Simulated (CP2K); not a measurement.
# BSi2H4Cl2F (SMILES F[SiH](Cl)B([SiH3])Cl), step by step

We compute energy and gradient (GFN2-xTB), then energy and gradient, then energy and forces, then energy and gradient, then energy and gradient, then energy and gradient, then energy and gradient of BSi2H4Cl2F. 

The results are computed with CP2K 2026.2.

3 further runs of the same task are left out: 1 that didn't finish, 2 set aside as unsound or not needed.

### Step 1. Starting point

BSi2H4Cl2F has 10 atoms, charge 0, and is taken as a singlet. SMILES: `F[SiH](Cl)B([SiH3])Cl`. One bond was lengthened or shortened from a relaxed shape.

Bond lengths: F1–Si2 1.710 Å, Si2–Cl3 2.067 Å, Si2–B4 1.980 Å, B4–Si5 1.896 Å, B4–Cl6 1.868 Å, Si2–H7 1.451 Å, Si5–H8 1.478 Å, Si5–H9 1.454 Å, Si5–H10 1.500 Å. Some angles: F1–Si2–Cl3 108.3°, F1–Si2–B4 109.4°, Cl3–Si2–B4 107.8°, Si2–B4–Si5 120.9°, Si2–B4–Cl6 117.1°, Si5–B4–Cl6 121.8°, F1–Si2–H7 112.5°, Cl3–Si2–H7 108.3°, B4–Si2–H7 110.4°, B4–Si5–H8 109.9°.

### Step 2. Energy and gradient at GFN2-xTB (run 1)

run.inp reads:

```
&GLOBAL
 PROJECT run
 RUN_TYPE ENERGY_FORCE
 PRINT_LEVEL MEDIUM
&END GLOBAL

&FORCE_EVAL
 METHOD QS
 &DFT
  &QS
   METHOD XTB
   EPS_DEFAULT 1.0E-10
   &XTB
    GFN_TYPE TBLITE
    &TBLITE
     METHOD GFN2
    &END TBLITE
    CHECK_ATOMIC_CHARGES F
   &END XTB
  &END QS
  &POISSON
   PERIODIC NONE
   POISSON_SOLVER ANALYTIC
  &END POISSON
  &SCF
   SCF_GUESS ATOMIC
   EPS_SCF 1.0E-07
   MAX_SCF 150
   ADDED_MOS 4
   &DIAGONALIZATION
    ALGORITHM STANDARD
   &END DIAGONALIZATION
   &MIXING
    METHOD DIRECT_P_MIXING
    ALPHA 0.4
   &END MIXING
  &END SCF
  &PRINT
   &MOMENTS
    PERIODIC F
    REFERENCE COM
    MAX_MOMENT 1
   &END MOMENTS
   &MO ON
    ENERGIES T
    OCCUPATION_NUMBERS T
    NDIGITS 6
    &EACH
     QS_SCF 0
    &END EACH
    ADD_LAST NUMERIC
   &END MO
   &HIRSHFELD OFF
   &END HIRSHFELD
  &END PRINT
 &END DFT
 &SUBSYS
  &CELL
   ABC 20.6 19.7 20.9
   PERIODIC NONE
  &END CELL
  &COORD
   F     -1.747505    -1.176896     1.401201
   Si    -1.204005     0.416704     1.104401
   Cl     0.091295     0.952504     2.623301
   B     -0.191805     0.460704    -0.596899
   Si     1.266000    -0.714500    -0.892500
   Cl    -0.830005     1.593804    -1.937699
   H     -2.290105     1.377704     1.072001
   H      1.833400    -0.482800    -2.236900
   H      0.852000    -2.091500    -0.673900
   H      2.303900    -0.386800     0.140100
  &END COORD
  &TOPOLOGY
   &CENTER_COORDINATES
   &END CENTER_COORDINATES
  &END TOPOLOGY
 &END SUBSYS
 &PRINT
  &FORCES ON
  &END FORCES
 &END PRINT
&END FORCE_EVAL
```

Command:

```bash
$ OMP_NUM_THREADS=1 cp2k.psmp -i run.inp > run.out 2>&1
```

Log (excerpt; [...] marks lines left out):

```text
CP2K| version string:                                       CP2K version 2026.2
[...]
 GLOBAL| Method name                                                        CP2K
[...]
 GLOBAL| Run type                                                   ENERGY_FORCE
[...]
                             - Atoms:                                         10
[...]
                             - Spherical basis functions:                     48
[...]
 Number of electrons:                                                         36
[...]
  *** SCF run converged in    27 steps ***
[...]
  Fermi energy:                                                -0.35365042845409
[...]
 TB_DIPOLE| Moment [Debye]          0.54913744      -0.31810367      -1.09840683
 TB_DIPOLE| Derivative [a.u.]       0.00000000       0.00000000       0.00000000
[...]
 ENERGY| Total FORCE_EVAL ( QS ) energy [hartree]            -20.654541609559168
 FORCES| Atomic forces [hartree/bohr]
 FORCES|   Atom     x               y               z               |f|
 FORCES|      1  8.95079319E-03  3.44367398E-02 -3.87988283E-03   3.57918878E-02
 FORCES|      2  5.12384262E-03 -1.52432233E-02  4.23806435E-06   1.60813444E-02
 FORCES|      3 -9.91792879E-03 -5.31463395E-03 -6.26881112E-03   1.28805527E-02
 FORCES|      4 -3.74011590E-02  2.89541467E-02 -1.67862283E-02   5.01893093E-02
 FORCES|      5  2.57471586E-02 -2.17746811E-04 -3.98411594E-03   2.60544961E-02
 FORCES|      6  1.38071370E-02 -2.21544482E-02  2.82242399E-02   3.84456021E-02
 FORCES|      7 -7.56250064E-03 -4.45466384E-03  8.44259831E-03   1.21783789E-02
 FORCES|      8  2.66515220E-03 -5.91312789E-03  3.21222970E-03   7.23785447E-03
 FORCES|      9  1.69306392E-03 -5.60076147E-03 -1.56703070E-03   6.05727494E-03
 FORCES|     10 -3.10555906E-03 -4.49228105E-03 -7.39723708E-03   9.19479214E-03
 FORCES| Sum    -1.09287579E-16  8.84708973E-17  6.07153217E-17
 FORCES| Total atomic force                                       1.53157517E-16
[...]
```

It took 0.97 s on 1 thread of Intel Xeon 6975P-C (Granite Rapids), shared host; peak memory 0.19 GiB.

### Step 3. Energy and gradient at GFN2-xTB (run 2)

gas.inp reads:

```
&GLOBAL
  PROJECT_NAME gas
  RUN_TYPE ENERGY_FORCE
  PRINT_LEVEL MEDIUM
&END GLOBAL

&FORCE_EVAL
  METHOD QUICKSTEP
  &DFT
    &QS
      METHOD XTB
      EPS_DEFAULT 1.0E-10
      &XTB
        GFN_TYPE TBLITE
        &TBLITE
          METHOD GFN2
        &END TBLITE
        CHECK_ATOMIC_CHARGES F
      &END XTB
    &END QS
    &POISSON
      PERIODIC NONE
      POISSON_SOLVER ANALYTIC
    &END POISSON
    &SCF
      SCF_GUESS ATOMIC
      EPS_SCF 1.0E-07
      MAX_SCF 150
      ADDED_MOS 4
      &DIAGONALIZATION
        ALGORITHM STANDARD
      &END DIAGONALIZATION
      &MIXING
        METHOD DIRECT_P_MIXING
        ALPHA 0.4
      &END MIXING
    &END SCF
    &PRINT
      &MOMENTS
        PERIODIC F
        REFERENCE COM
        MAX_MOMENT 1
      &END MOMENTS
      &MO ON
        ENERGIES T
        OCCUPATION_NUMBERS T
        NDIGITS 6
        &EACH
          QS_SCF 0
        &END EACH
        ADD_LAST NUMERIC
      &END MO
      &HIRSHFELD OFF
      &END HIRSHFELD
    &END PRINT
  &END DFT
  &SUBSYS
    &CELL
      ABC 21 20 20.9
      PERIODIC NONE
    &END CELL
    &COORD
      F     -2.111937    -0.883111     1.475097
      Si    -1.568437     0.710489     1.178297
      Cl    -0.273137     1.246289     2.697197
      B     -0.556237     0.754489    -0.523003
      Si     1.266000    -0.714500    -0.892500
      Cl    -1.194437     1.887589    -1.863803
      H     -2.654537     1.671489     1.145897
      H      1.833400    -0.482800    -2.236900
      H      0.852000    -2.091500    -0.673900
      H      2.303900    -0.386800     0.140100
    &END COORD
    &TOPOLOGY
      &CENTER_COORDINATES
      &END CENTER_COORDINATES
    &END TOPOLOGY
  &END SUBSYS
  &PRINT
    &FORCES ON
    &END FORCES
  &END PRINT
&END FORCE_EVAL
```

Command:

```bash
$ OMP_NUM_THREADS=1 cp2k.psmp gas.inp > gas.out
```

Log (excerpt; [...] marks lines left out):

```text
CP2K| version string:                                       CP2K version 2026.2
[...]
 GLOBAL| Method name                                                        CP2K
[...]
 GLOBAL| Run type                                                   ENERGY_FORCE
[...]
                             - Atoms:                                         10
[...]
                             - Spherical basis functions:                     48
[...]
 Number of electrons:                                                         36
[...]
  *** SCF run converged in    27 steps ***
[...]
  Fermi energy:                                                -0.34261849592114
[...]
 TB_DIPOLE| Moment [Debye]          0.99573761      -0.61848860      -1.56483740
 TB_DIPOLE| Derivative [a.u.]       0.00000000       0.00000000       0.00000000
[...]
 ENERGY| Total FORCE_EVAL ( QS ) energy [hartree]            -20.640260964088963
[...]
```

Run time: 1.1 s. Hardware: 1 thread of Intel Xeon 6975P-C (Granite Rapids), shared host; peak memory 0.19 GiB.

### Step 4. Energy and forces at GFN2-xTB (run 3)

molecule.inp reads:

```
&GLOBAL
  PROJECT molecule
  RUN_TYPE ENERGY_FORCE
  PRINT_LEVEL MEDIUM
&END GLOBAL

&FORCE_EVAL
  METHOD Quickstep
  &DFT
    &QS
      METHOD XTB
      EPS_DEFAULT 1.0E-10
      &XTB
        GFN_TYPE TBLITE
        &TBLITE
          METHOD GFN2
        &END TBLITE
        CHECK_ATOMIC_CHARGES F
      &END XTB
    &END QS
    &POISSON
      PERIODIC NONE
      POISSON_SOLVER ANALYTIC
    &END POISSON
    &SCF
      SCF_GUESS ATOMIC
      EPS_SCF 1.0E-07
      MAX_SCF 150
      ADDED_MOS 4
      &DIAGONALIZATION
        ALGORITHM STANDARD
      &END DIAGONALIZATION
      &MIXING
        METHOD DIRECT_P_MIXING
        ALPHA 0.4
      &END MIXING
    &END SCF
    &PRINT
      &MOMENTS
        PERIODIC F
        REFERENCE COM
        MAX_MOMENT 1
      &END MOMENTS
      &MO ON
        ENERGIES T
        OCCUPATION_NUMBERS T
        NDIGITS 6
        &EACH
          QS_SCF 0
        &END EACH
        ADD_LAST NUMERIC
      &END MO
      &HIRSHFELD OFF
      &END HIRSHFELD
    &END PRINT
  &END DFT
  &SUBSYS
    &CELL
      ABC 21.3 20.3 21
      PERIODIC NONE
    &END CELL
    &COORD
      F     -2.476369    -0.589325     1.548994
      Si    -1.932869     1.004275     1.252194
      Cl    -0.637569     1.540075     2.771094
      B     -0.920669     1.048275    -0.449106
      Si     1.266000    -0.714500    -0.892500
      Cl    -1.558869     2.181375    -1.789906
      H     -3.018969     1.965275     1.219794
      H      1.833400    -0.482800    -2.236900
      H      0.852000    -2.091500    -0.673900
      H      2.303900    -0.386800     0.140100
    &END COORD
    &TOPOLOGY
      &CENTER_COORDINATES
      &END CENTER_COORDINATES
    &END TOPOLOGY
  &END SUBSYS
  &PRINT
    &FORCES ON
    &END FORCES
  &END PRINT
&END FORCE_EVAL
```

Command:

```bash
$ OMP_NUM_THREADS=1 cp2k.psmp molecule.inp > molecule.out
```

Log (excerpt; [...] marks lines left out):

```text
CP2K| version string:                                       CP2K version 2026.2
[...]
 GLOBAL| Method name                                                        CP2K
[...]
 GLOBAL| Run type                                                   ENERGY_FORCE
[...]
                             - Atoms:                                         10
[...]
                             - Spherical basis functions:                     48
[...]
 Number of electrons:                                                         36
[...]
  *** SCF run converged in    27 steps ***
[...]
  Fermi energy:                                                -0.32954659945699
[...]
 TB_DIPOLE| Moment [Debye]          1.70132459      -1.14017919      -1.98375547
 TB_DIPOLE| Derivative [a.u.]       0.00000000       0.00000000       0.00000000
[...]
 ENERGY| Total FORCE_EVAL ( QS ) energy [hartree]            -20.603558633816341
[...]
```

Run time: 1.1 s. Hardware: 1 thread of Intel Xeon 6975P-C (Granite Rapids), shared host; peak memory 0.19 GiB.

### Step 5. Energy and gradient at GFN2-xTB (run 4)

qs.inp reads:

```
&GLOBAL
    PROJECT_NAME qs
    RUN_TYPE ENERGY_FORCE
    PRINT_LEVEL MEDIUM
&END GLOBAL
&FORCE_EVAL
    METHOD QUICKSTEP
    &DFT
        CHARGE 0
        MULTIPLICITY 1
        ! Quickstep
        &QS
            METHOD XTB
            EPS_DEFAULT 1.0E-10
            &XTB
                GFN_TYPE TBLITE
                &TBLITE
                    METHOD GFN2
                &END TBLITE
                CHECK_ATOMIC_CHARGES F
            &END XTB
        &END QS
        &POISSON
            PERIODIC NONE
            POISSON_SOLVER ANALYTIC
        &END POISSON
        &SCF
            SCF_GUESS ATOMIC
            EPS_SCF 1.0E-07
            MAX_SCF 150
            ADDED_MOS 4
            &DIAGONALIZATION
                ALGORITHM STANDARD
            &END DIAGONALIZATION
            &MIXING
                METHOD DIRECT_P_MIXING
                ALPHA 0.4
            &END MIXING
        &END SCF
        &PRINT
            &MOMENTS
                PERIODIC F
                REFERENCE COM
                MAX_MOMENT 1
            &END MOMENTS
            &MO ON
                ENERGIES T
                OCCUPATION_NUMBERS T
                NDIGITS 6
                &EACH
                    QS_SCF 0
                &END EACH
                ADD_LAST NUMERIC
            &END MO
            &HIRSHFELD OFF
            &END HIRSHFELD
        &END PRINT
    &END DFT
    &SUBSYS
        ! box in angstrom
        &CELL
            ABC [angstrom] 21.7 20.6 21.1
            PERIODIC NONE
        &END CELL
        &COORD
            F     -2.840877    -0.295478     1.622906
            Si    -2.297377     1.298122     1.326106
            Cl    -1.002077     1.833922     2.845006
            B     -1.285177     1.342122    -0.375194
            Si     1.266000    -0.714500    -0.892500
            Cl    -1.923377     2.475222    -1.715994
            H     -3.383477     2.259122     1.293706
            H      1.833400    -0.482800    -2.236900
            H      0.852000    -2.091500    -0.673900
            H      2.303900    -0.386800     0.140100
        &END COORD
        &TOPOLOGY
            &CENTER_COORDINATES
            &END CENTER_COORDINATES
        &END TOPOLOGY
    &END SUBSYS
    ! extra output
    &PRINT
        &FORCES ON
        &END FORCES
    &END PRINT
&END FORCE_EVAL
```

Command:

```bash
$ OMP_NUM_THREADS=1 cp2k.psmp -i qs.inp -o qs.out
```

Log (excerpt; [...] marks lines left out):

```text
CP2K| version string:                                       CP2K version 2026.2
[...]
 GLOBAL| Method name                                                        CP2K
[...]
 GLOBAL| Run type                                                   ENERGY_FORCE
[...]
                             - Atoms:                                         10
[...]
                             - Spherical basis functions:                     48
[...]
 Number of electrons:                                                         36
[...]
  *** SCF run converged in    28 steps ***
[...]
  Fermi energy:                                                -0.31840562629499
[...]
 TB_DIPOLE| Moment [Debye]          2.35392014      -1.62271128      -2.29400208
 TB_DIPOLE| Derivative [a.u.]       0.00000000       0.00000000       0.00000000
[...]
 ENERGY| Total FORCE_EVAL ( QS ) energy [hartree]            -20.569264035168597
[...]
```

Wall time 1.1 s (1 thread of Intel Xeon 6975P-C (Granite Rapids), shared host); peak memory 0.19 GiB.

### Step 6. Energy and gradient at GFN2-xTB (run 5)

run.inp reads:

```
&GLOBAL
  PROJECT_NAME run
  RUN_TYPE ENERGY_FORCE
  PRINT_LEVEL MEDIUM
&END

&FORCE_EVAL
  METHOD QUICKSTEP
  &DFT
    CHARGE 0
    MULTIPLICITY 1
    &QS
      METHOD XTB
      EPS_DEFAULT 1.0E-10
      &XTB
        GFN_TYPE TBLITE
        &TBLITE
          METHOD GFN2
        &END
        CHECK_ATOMIC_CHARGES F
      &END
    &END
    &POISSON
      PERIODIC NONE
      POISSON_SOLVER ANALYTIC
    &END
    &SCF
      SCF_GUESS ATOMIC
      EPS_SCF 1.0E-07
      MAX_SCF 150
      ADDED_MOS 4
      &DIAGONALIZATION
        ALGORITHM STANDARD
      &END
      &MIXING
        METHOD DIRECT_P_MIXING
        ALPHA 0.4
      &END
    &END
    &PRINT
      &MOMENTS
        PERIODIC F
        REFERENCE COM
        MAX_MOMENT 1
      &END
      &MO ON
        ENERGIES T
        OCCUPATION_NUMBERS T
        NDIGITS 6
        &EACH
          QS_SCF 0
        &END
        ADD_LAST NUMERIC
      &END
      &HIRSHFELD OFF
      &END
    &END
  &END
  &SUBSYS
    &CELL
      ABC [angstrom] 22.1 20.9 21.2
      PERIODIC NONE
    &END
    &COORD
      F     -3.205309    -0.001692     1.696802
      Si    -2.661809     1.591908     1.400002
      Cl    -1.366509     2.127708     2.918902
      B     -1.649609     1.635908    -0.301298
      Si     1.266000    -0.714500    -0.892500
      Cl    -2.287809     2.769008    -1.642098
      H     -3.747909     2.552908     1.367602
      H      1.833400    -0.482800    -2.236900
      H      0.852000    -2.091500    -0.673900
      H      2.303900    -0.386800     0.140100
    &END
    &TOPOLOGY
      &CENTER_COORDINATES
      &END
    &END
  &END
  &PRINT
    &FORCES ON
    &END
  &END
&END
```

Command:

```bash
$ OMP_NUM_THREADS=1 cp2k.psmp -i run.inp > run.out 2>&1
```

Log (excerpt; [...] marks lines left out):

```text
CP2K| version string:                                       CP2K version 2026.2
[...]
 GLOBAL| Method name                                                        CP2K
[...]
 GLOBAL| Run type                                                   ENERGY_FORCE
[...]
                             - Atoms:                                         10
[...]
                             - Spherical basis functions:                     48
[...]
 Number of electrons:                                                         36
[...]
  *** SCF run converged in    45 steps ***
[...]
  Fermi energy:                                                -0.31869684507461
[...]
 TB_DIPOLE| Moment [Debye]          2.91675368      -2.04168548      -2.50038898
 TB_DIPOLE| Derivative [a.u.]       0.00000000       0.00000000       0.00000000
[...]
 ENERGY| Total FORCE_EVAL ( QS ) energy [hartree]            -20.546052882108505
[...]
```

It took 1.1 s on 1 thread of Intel Xeon 6975P-C (Granite Rapids), shared host; peak memory 0.19 GiB.

(Part 1 of 3 ends here.)
